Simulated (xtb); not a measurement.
**CH9NSeSi2 (SMILES CN[SiH2][Se][SiH3]): GFN2-xTB**

What is the vertical singlet–triplet gap of CH9NSeSi2 at GFN2-xTB? 

Program for the calculation: xtb 6.7.1.

19 further runs of the same task are left out: 19 set aside as unsound or not needed.

## 1. The system as given

CH9NSeSi2: 14 atoms, total charge 0, spin state singlet. SMILES: `CN[SiH2][Se][SiH3]`. Geometry: a GFN2-xTB relaxation, a rough one for these elements and not checked as a minimum. This is one conformer, not always the lowest.

Bond lengths: C1–N2 1.446 Å, N2–Si3 1.715 Å, Si3–Se4 2.295 Å, Se4–Si5 2.275 Å, C1–H6 1.092 Å, C1–H7 1.094 Å, C1–H8 1.089 Å, N2–H9 1.009 Å, Si3–H10 1.458 Å, Si3–H11 1.464 Å, Si5–H12 1.456 Å, Si5–H13 1.460 Å, Si5–H14 1.460 Å. Some angles: C1–N2–Si3 124.7°, N2–Si3–Se4 107.7°, Si3–Se4–Si5 101.1°, C1–N2–H9 111.7°, Si3–N2–H9 117.0°, N2–C1–H6 110.0°, N2–C1–H7 112.5°, N2–C1–H8 108.8°, N2–Si3–H10 104.7°, N2–Si3–H11 118.5°.

## 2. Energy and gradient at GFN2-xTB

Contents of mol.coord:

```
$coord
     -2.864881496716     -1.303098443758      2.161241974212  c
     -0.136192561802     -1.326058616172      2.299229775832  n
      1.821431422482     -2.326744188207     -0.081768449413  si
      0.495561778922     -0.445937570889     -3.756983405630  se
      1.121193407002      3.707113533201     -2.836630091153  si
     -3.616690138138      0.223327833408      3.327977780817  h
     -3.703126211078     -3.086829830054      2.788253102363  h
     -3.427698628414     -0.976686050252      0.208909223077  h
      0.476494442324     -1.576825272910      4.086929586989  h
      4.313167598630     -1.378063879122      0.614293271332  h
      1.815762244108     -5.009531675554     -0.753698367546  h
      0.593241722304      5.010041901608     -5.200790856628  h
     -0.623987566351      4.455482873075     -0.836166015624  h
      3.735742883989      4.033790488365     -2.020835323152  h
$end
```

Run with:

```console
$ xtb mol.coord --gfn 2 --json --grad > xtb.out
```

Standard output:

```text
* xtb version 6.7.1
   ID    Z sym.   atoms
    1    6 c      1
    2    7 n      2
    3   14 si     3, 5
    4   34 se     4
    5    1 h      6-14

           -------------------------------------------------
          |                Calculation Setup                |
           -------------------------------------------------

          program call               : xtb mol.coord --gfn 2 --json --grad
          coordinate file            : mol.coord
          omp threads                :                     1

           -------------------------------------------------
          |                 G F N 2 - x T B                 |
           -------------------------------------------------

      * Hamiltonian:
        H0-scaling (s, p, d)           1.850000    2.230000    2.230000
        zeta-weighting                 0.500000
      * Dispersion:
        s8                             2.700000
        a1                             0.520000
        a2                             5.000000
        s9                             5.000000
      * Repulsion:
        kExp                           1.500000    1.000000
        rExp                           1.000000
      * Coulomb:
        alpha                          2.000000
        third order                    shell-resolved
        anisotropic                    true
        a3                             3.000000
        a5                             4.000000
        cn-shift                       1.200000
        cn-exp                         4.000000
        max-rad                        5.000000

          ...................................................
          :                      SETUP                      :
          :.................................................:
          :  # basis functions                  47          :
          :  # atomic orbitals                  44          :
          :  # shells                           22          :
          :  # electrons                        32          :
          :  max. iterations                   250          :
          :  Hamiltonian                  GFN2-xTB          :
          :  restarted?                      false          :
          :  GBSA solvation                  false          :
          :  PC potential                    false          :
          :  electronic temp.          300.0000000     K    :
          :  accuracy                    1.0000000          :
          :  -> integral cutoff          0.2500000E+02      :
          :  -> integral neglect         0.1000000E-07      :
          :  -> SCF convergence          0.1000000E-05 Eh   :
          :  -> wf. convergence          0.1000000E-03 e    :
          :  Broyden damping             0.4000000          :
          :  net charge                          0          :
          :  unpaired electrons                  0          :
          ...................................................

 iter      E             dE          RMSdq      gap      omega  full diag
   1    -16.3161359 -0.163161E+02  0.877E+00    4.35       0.0  T
   2    -16.5081651 -0.192029E+00  0.350E+00    4.10       1.0  T
   3    -16.5131637 -0.499854E-02  0.242E+00    4.46       1.0  T
   4    -16.5144236 -0.125989E-02  0.917E-01    4.36       1.0  T
   5    -16.5152810 -0.857481E-03  0.608E-01    4.39       1.0  T
   6    -16.5159517 -0.670675E-03  0.301E-01    4.43       1.0  T
   7    -16.5160151 -0.634044E-04  0.771E-02    4.39       1.0  T
   8    -16.5160177 -0.252749E-05  0.362E-02    4.40       1.0  T
   9    -16.5160191 -0.145446E-05  0.170E-02    4.39       1.6  T
  10    -16.5160192 -0.775264E-07  0.769E-03    4.40       3.5  T
  11    -16.5160194 -0.183930E-06  0.349E-03    4.40       7.7  T
  12    -16.5160194 -0.108566E-07  0.188E-03    4.40      14.2  T
  13    -16.5160194 -0.304812E-08  0.657E-04    4.40      40.7  T
  14    -16.5160194 -0.381441E-09  0.358E-04    4.40      74.7  T

   *** convergence criteria satisfied after 14 iterations ***

         #    Occupation            Energy/Eh            Energy/eV
      -------------------------------------------------------------
         1        2.0000           -0.7676178             -20.8879
       ...           ...                  ...                  ...
        10        2.0000           -0.4458595             -12.1325
        11        2.0000           -0.4435326             -12.0691
        12        2.0000           -0.4419051             -12.0248
        13        2.0000           -0.4078911             -11.0993
        14        2.0000           -0.3960890             -10.7781
        15        2.0000           -0.3844562             -10.4616
        16        2.0000           -0.3663541              -9.9690 (HOMO)
        17                         -0.2048078              -5.5731 (LUMO)
        18                         -0.2003677              -5.4523
        19                         -0.1929566              -5.2506
        20                         -0.1854282              -5.0458
        21                         -0.1753185              -4.7707
       ...                                ...                  ...
        44                          1.3123627              35.7112
      -------------------------------------------------------------
                  HL-Gap            0.1615463 Eh            4.3959 eV
             Fermi-level           -0.2855810 Eh           -7.7711 eV

 SCC (total)                   0 d,  0 h,  0 min,  0.010 sec
 SCC setup                      ...        0 min,  0.000 sec (  0.953%)
 Dispersion                     ...        0 min,  0.000 sec (  0.517%)
 classical contributions        ...        0 min,  0.000 sec (  0.191%)
 integral evaluation            ...        0 min,  0.001 sec ( 14.794%)
 iterations                     ...        0 min,  0.005 sec ( 53.953%)
 molecular gradient             ...        0 min,  0.003 sec ( 28.662%)
 printout                       ...        0 min,  0.000 sec (  0.844%)

         :::::::::::::::::::::::::::::::::::::::::::::::::::::
         ::                     SUMMARY                     ::
         :::::::::::::::::::::::::::::::::::::::::::::::::::::
         :: total energy             -16.360481448769 Eh    ::
         :: gradient norm              0.000425002512 Eh/a0 ::
         :: HOMO-LUMO gap              4.395899449517 eV    ::
         ::.................................................::
         :: SCC energy               -16.515985348027 Eh    ::
         :: -> isotropic ES            0.045073629013 Eh    ::
         :: -> anisotropic ES          0.003800708282 Eh    ::
         :: -> anisotropic XC          0.005352236733 Eh    ::
         :: -> dispersion             -0.011150051707 Eh    ::
         :: repulsion energy           0.155503899258 Eh    ::
         :: add. restraining           0.000000000000 Eh    ::
         :: total charge              -0.000000000000 e     ::
         :::::::::::::::::::::::::::::::::::::::::::::::::::::

           -------------------------------------------------
          |                Property Printout                |
           -------------------------------------------------

    * Orbital Energies and Occupations

         #    Occupation            Energy/Eh            Energy/eV
      -------------------------------------------------------------
         1        2.0000           -0.7676178             -20.8879
       ...           ...                  ...                  ...
         4        2.0000           -0.6313153             -17.1790
         5        2.0000           -0.5782687             -15.7355
         6        2.0000           -0.5335548             -14.5188
         7        2.0000           -0.5091573             -13.8549
         8        2.0000           -0.4925844             -13.4039
         9        2.0000           -0.4545731             -12.3696
        10        2.0000           -0.4458595             -12.1325
        11        2.0000           -0.4435326             -12.0691
        12        2.0000           -0.4419051             -12.0248
        13        2.0000           -0.4078911             -11.0993
        14        2.0000           -0.3960890             -10.7781
        15        2.0000           -0.3844562             -10.4616
        16        2.0000           -0.3663541              -9.9690 (HOMO)
        17                         -0.2048078              -5.5731 (LUMO)
        18                         -0.2003677              -5.4523
        19                         -0.1929566              -5.2506
        20                         -0.1854282              -5.0458
        21                         -0.1753185              -4.7707
        22                         -0.1452578              -3.9527
        23                         -0.1263716              -3.4387
        24                         -0.0855039              -2.3267
        25                         -0.0771971              -2.1006
        26                         -0.0398948              -1.0856
        27                         -0.0305476              -0.8312
       ...                                ...                  ...
        44                          1.3123627              35.7112
      -------------------------------------------------------------
                  HL-Gap            0.1615463 Eh            4.3959 eV
             Fermi-level           -0.2855810 Eh           -7.7711 eV

     #   Z          covCN         q      C6AA      α(0)
     1   6 c        3.709    -0.023    21.123     6.569
     2   7 n        2.588    -0.310    27.989     7.857
     3  14 si       3.561     0.523    98.222    19.075
     4  34 se       1.746    -0.584   256.145    27.890
     5  14 si       3.635     0.498    97.702    18.959
     6   1 h        0.924     0.039     2.462     2.454
     7   1 h        0.924     0.027     2.623     2.533
     8   1 h        0.925     0.052     2.294     2.368
     9   1 h        0.861     0.145     1.434     1.876
    10   1 h        0.920    -0.087     5.116     3.537
    11   1 h        0.918    -0.055     4.223     3.214
    12   1 h        0.920    -0.071     4.654     3.374
    13   1 h        0.919    -0.074     4.743     3.406
    14   1 h        0.919    -0.081     4.932     3.473

 Mol. C6AA /au·bohr⁶  :       3855.602594
 Mol. C8AA /au·bohr⁸  :     166547.805742
 Mol. α(0) /au        :        106.585022

Wiberg/Mayer (AO) data.
largest (>0.10) Wiberg bond orders for each atom

 ---------------------------------------------------------------------------
     #   Z sym  total        # sym  WBO       # sym  WBO       # sym  WBO
 ---------------------------------------------------------------------------
     1   6 c    3.978 --     2 n    1.032     6 h    0.981     8 h    0.981
                             7 h    0.981
     2   7 n    3.288 --     3 si   1.170     1 c    1.032     9 h    0.962
     3  14 si   3.810 --     2 n    1.170     4 se   0.867    11 h    0.865
                            10 h    0.864
     4  34 se   2.111 --     5 si   0.962     3 si   0.867
     5  14 si   3.648 --     4 se   0.962    12 h    0.886    13 h    0.884
                            14 h    0.883
     6   1 h    0.998 --     1 c    0.981
     7   1 h    0.999 --     1 c    0.981
     8   1 h    0.997 --     1 c    0.981
     9   1 h    0.979 --     2 n    0.962
    10   1 h    0.993 --     3 si   0.864
    11   1 h    0.997 --     3 si   0.865
    12   1 h    0.995 --     5 si   0.886
    13   1 h    0.994 --     5 si   0.884
    14   1 h    0.993 --     5 si   0.883
 ---------------------------------------------------------------------------

Topologies differ in total number of bonds
Writing topology from bond orders to xtbtopo.mol

molecular dipole:
                 x           y           z       tot (Debye)
 q only:        0.206       0.359       1.371
   full:        0.169       0.272       1.592       4.128
molecular quadrupole (traceless):
                xx          xy          yy          xz          yz          zz
 q only:        1.456      -0.018       5.872      -0.313      -5.413      -7.328
  q+dip:        1.992       0.629       4.747      -1.112      -5.454      -6.739
   full:        1.689       0.392       4.904      -0.847      -6.725      -6.593

           -------------------------------------------------
          | TOTAL ENERGY              -16.360481448769 Eh   |
          | GRADIENT NORM               0.000425002512 Eh/α |
          | HOMO-LUMO GAP               4.395899449517 eV   |
           -------------------------------------------------

------------------------------------------------------------------------
------------------------------------------------------------------------
 total:
 * wall-time:     0 d,  0 h,  0 min,  0.018 sec
 *  cpu-time:     0 d,  0 h,  0 min,  0.018 sec
 * ratio c/w:     1.000 speedup
 SCF:
 * wall-time:     0 d,  0 h,  0 min,  0.010 sec
 *  cpu-time:     0 d,  0 h,  0 min,  0.010 sec
 * ratio c/w:     1.000 speedup
```

Standard error:

```text
normal termination of xtb
```

Wall time 0.038 s (1 thread of Intel Xeon Platinum 8488C (Sapphire Rapids), shared host).

(Part 1 of 2 ends here.)
